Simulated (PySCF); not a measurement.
**doublet [BBrCl2]+: levels of theory compared**

Aim: a comparison of 6 runs (UHF/3-21G, U-wB97M-V/cc-pVDZ, UB2PLYP/cc-pVDZ, UCAM-B3LYP/cc-pVDZ, UTPSS/cc-pVDZ, UB3LYP/6-31G*) of doublet [BBrCl2]+. The job is set up through a Python script.

The results are computed with PySCF 2.14.0.

3 further runs of the same task are left out: 3 set aside as unsound or not needed.

## 1. Starting point

[BBrCl2]+: 4 atoms, total charge +1, spin state doublet. As SMILES of the parent species, `ClB(Cl)Br`. The shape is that of a PBE0-D4/def2-TZVP optimisation. That shape belongs to the parent species and isn't relaxed for this state.

Bond lengths: Cl1–B2 1.735 Å, B2–Cl3 1.735 Å, B2–Br4 1.901 Å. Angles: Cl1–B2–Cl3 120.1°, Cl1–B2–Br4 119.9°, Cl3–B2–Br4 119.9°.

## 2. The energy at UHF/3-21G (run 1)

job.py

```python
from pyscf import gto

molecule = gto.Mole()
molecule.atom = '''
Cl       0.582100       0.666000       1.510800
B        0.037200      -0.038100       0.022100
Cl       0.444300      -1.679200      -0.365600
Br      -1.008100       0.991100      -1.187600
'''
molecule.spin = 1
molecule.max_memory = 1860
molecule.verbose = 3
molecule.charge = 1
molecule.basis = '3-21g'
molecule.build()

hf = molecule.UHF()
hf.conv_tol = 1e-10
hf.kernel()
if not hf.converged:
    hf = hf.newton().run(hf.mo_coeff, hf.mo_occ)

energy = hf.e_tot
print(f'total energy: {energy:.8f} hartree')
```

Launch:

```sh
$ OMP_NUM_THREADS=1 python job.py
```

Log:

```text
converged SCF energy = -3498.88060131806  <S^2> = 0.7532165  2S+1 = 2.0032139
total energy: -3498.88060132 hartree
```

It took 1 s on 1 thread of Arm Neoverse V2, shared host; peak memory 0.13 GiB.

## 3. A single-point energy at U-wB97M-V/cc-pVDZ (run 2)

start.xyz

```xyz
4

Cl     0.582100     0.666000     1.510800
B      0.037200    -0.038100     0.022100
Cl     0.444300    -1.679200    -0.365600
Br    -1.008100     0.991100    -1.187600
```

input.py

```python
from pyscf import gto, dft

mol = gto.Mole()
mol.atom = 'start.xyz'
mol.charge = 1
mol.basis = 'cc-pvdz'
mol.max_memory = 1860
mol.spin = 1
mol.verbose = 3
mol.build()

mf = dft.UKS(mol, xc='wb97m-v')
mf.nlcgrids.level = 1
mf.grids.level = 5
mf.conv_tol = 1e-10
mf.kernel()
if not mf.converged:
    mf = mf.newton().run(mf.mo_coeff, mf.mo_occ)

energy = mf.e_tot
print(f'total energy: {energy:.8f} hartree')
```

Launch:

```sh
$ OMP_NUM_THREADS=1 python input.py
```

Log:

```text
converged SCF energy = -3518.90594879536  <S^2> = 0.75363062  2S+1 = 2.0036273
total energy: -3518.90594880 hartree
```

Run time: 97 s. Hardware: 1 thread of Arm Neoverse V2, shared host; peak memory 0.45 GiB.

Run 3 isn't shown in full; the table further down has it.

## 4. A single-point energy at UCAM-B3LYP/cc-pVDZ (run 4)

start.xyz, as its differences from that of step 3:

```diff
@@ -1,3 +1,3 @@
 4
-
+BBrCl2
 Cl     0.582100     0.666000     1.510800
```

calc.py

```python
from pyscf import gto, dft

system = gto.Mole()
system.atom = 'start.xyz'
system.basis = 'cc-pvdz'
system.charge = 1
system.spin = 1
system.max_memory = 1860
system.verbose = 3
system.build()

calc0 = dft.UKS(system, xc='cam-b3lyp')
calc0.grids.level = 5
calc0.conv_tol = 1e-10
calc0.kernel()
if not calc0.converged:
    calc0 = calc0.newton().run(calc0.mo_coeff, calc0.mo_occ)

etot = calc0.e_tot
print('Final energy', etot)
```

Launch:

```sh
$ OMP_NUM_THREADS=1 python calc.py
```

Log:

```text
converged SCF energy = -3519.22989476392  <S^2> = 0.75421265  2S+1 = 2.0042082
Final energy -3519.229894763917
```

It took 43 s on 1 thread of Arm Neoverse V2, shared host; peak memory 0.42 GiB.

Run 5 isn't shown in full; the table further down has it.

## 5. The energy at UB3LYP/6-31G(d) (spherical functions) (run 6)

job.py

```python
from pyscf import gto, dft

system = gto.Mole()
system.atom = '''
Cl     1.100010     1.258558     2.854998
B      0.070298    -0.071999     0.041763
Cl     0.839605    -3.173228    -0.690884
Br    -1.905033     1.872908    -2.244239
'''
system.verbose = 3
system.max_memory = 1860
system.charge = 1
system.basis = '6-31g*'
system.spin = 1
system.unit = 'bohr'
system.build()

myscf = dft.UKS(system, xc='b3lyp')
myscf.grids.level = 5
myscf.conv_tol = 1e-10
myscf.kernel()
if not myscf.converged:
    myscf = myscf.newton().run(myscf.mo_coeff, myscf.mo_occ)

e_tot = myscf.e_tot
print('Final energy', e_tot)
```

Launch:

```sh
$ OMP_NUM_THREADS=1 python job.py
```

Log:

```text
converged SCF energy = -3518.82913457796  <S^2> = 0.75268737  2S+1 = 2.0026856
Final energy -3518.829134577963
```

It took 31 s on 1 thread of Arm Neoverse V2, shared host; peak memory 0.44 GiB.

## 6. The series

```tsv
run	level	integration grid	nlc grid	energy (Eh)	HOMO energy (eV)	LUMO energy (eV)	⟨S²⟩	wall time
1	UHF/3-21G	–	–	-3498.880601	-18.34	-9.69	0.753	1 s
2	U-wB97M-V/cc-pVDZ	5	1	-3518.905949	-17.14	-11.39	0.754	97 s
3	UB2PLYP/cc-pVDZ	5	–	-3518.357793	-15.97	-12.07	0.756	32 s
4	UCAM-B3LYP/cc-pVDZ	5	–	-3519.229895	-16.33	-12.26	0.754	43 s
5	UTPSS/cc-pVDZ	5	–	-3519.075200	-14.21	-13.53	0.752	53 s
6	UB3LYP/6-31G* (spherical functions)	5	–	-3518.829135	-15.10	-13.22	0.753	31 s
```

## 7. Summary of results

```
                                 quantity           value
                      run 6: total energy  -3518.82913 Eh
run 6: HOMO energy (highest over α and β)       -15.10 eV
 run 6: LUMO energy (lowest over α and β)       -13.22 eV
                              run 6: ⟨S²⟩           0.753
```

In words: Totals of different functionals can't be ranked against each other. All runs together took 4.3 min, the longest 97 s.
